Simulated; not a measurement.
# Cs2TlAsF6: the cost of one run

Computed with an electronic-structure code (DFT PBE, scalar-relativistic, plane waves, PAW, unless a step's input says otherwise).

## Step 1: Starting point

Symmetry: Fm-3m, No. 225, cubic system. Conventional cell: a = 9.581 Å, b = 9.581 Å, c = 9.581 Å, α = 90.00°, β = 90.00°, γ = 90.00°. Cs (site symmetry -43m) is surrounded by 12 F at 3.40 Å. Around Tl (site symmetry m-3m) lie 6 F at 2.71 Å. Around As (site symmetry m-3m) lie 6 F at 2.08 Å. F (site symmetry 4mm) is surrounded by 1 As at 2.08 Å and 1 Tl at 2.71 Å.

Coordinates:

```cif
data_structure
_symmetry_space_group_name_H-M 'Fm-3m'
_symmetry_Int_Tables_number 225
_cell_length_a 9.5809
_cell_length_b 9.5809
_cell_length_c 9.5809
_cell_angle_alpha 90.000
_cell_angle_beta 90.000
_cell_angle_gamma 90.000
_cell_volume 879.46
loop_
_atom_site_label
_atom_site_type_symbol
_atom_site_symmetry_multiplicity
_atom_site_Wyckoff_symbol
_atom_site_fract_x
_atom_site_fract_y
_atom_site_fract_z
_atom_site_occupancy
Cs1 Cs 8 c 0.25000 0.25000 0.75000 1
Tl1 Tl 4 b 0.50000 0.00000 0.00000 1
As1 As 4 a 0.00000 0.00000 0.00000 1
F1 F 24 e 0.21704 0.00000 0.00000 1
```

(A quick probe on a coarse mesh, which set the mesh and smearing, is not shown.)

## Step 3: Full relaxation

Contents of input.yaml:

```yaml
crystal:
  lattice:
    - [0.0, 4.790436, 4.790436]
    - [4.790436, 0.0, 4.790436]
    - [4.790436, 4.790436, 0.0]
  atoms:
    - { symbol: Cs, position: [0.75, 0.75, 0.75] }
    - { symbol: Cs, position: [0.25, 0.25, 0.25] }
    - { symbol: Tl, position: [0.5, 0.5, 0.5] }
    - { symbol: As, position: [0.0, 0.0, 0.0] }
    - { symbol: F, position: [0.78296, 0.21704, 0.21704] }
    - { symbol: F, position: [0.21704, 0.21704, 0.78296] }
    - { symbol: F, position: [0.21704, 0.78296, 0.78296] }
    - { symbol: F, position: [0.21704, 0.78296, 0.21704] }
    - { symbol: F, position: [0.78296, 0.21704, 0.78296] }
    - { symbol: F, position: [0.78296, 0.78296, 0.21704] }
basis:
  ecutwfc: 420
kpoints:
  mp_grid: { grid: [4, 4, 4] }
hamiltonian:
  xc: pbe
scf:
  occupations: { method: gaussian, width: 0.02 }
output:
  forces: true
  stress: true
  eigenvalues: true
relax:
  adjacent_minimum: "off"
  f_tol: 0.01
  max_steps: 80
  cell: { stress_tol: 0.05 }
```

On the command line:

```
> dft run input.yaml --threads 1 --pin off --max-ram 2560MiB --backend cpu --events-out ev --progress --plain --runs-dir out
```

What time and memory should one allow on 1 thread of Arm Neoverse V1, shared host?

About 14 s, with a peak of 0.52 GiB.
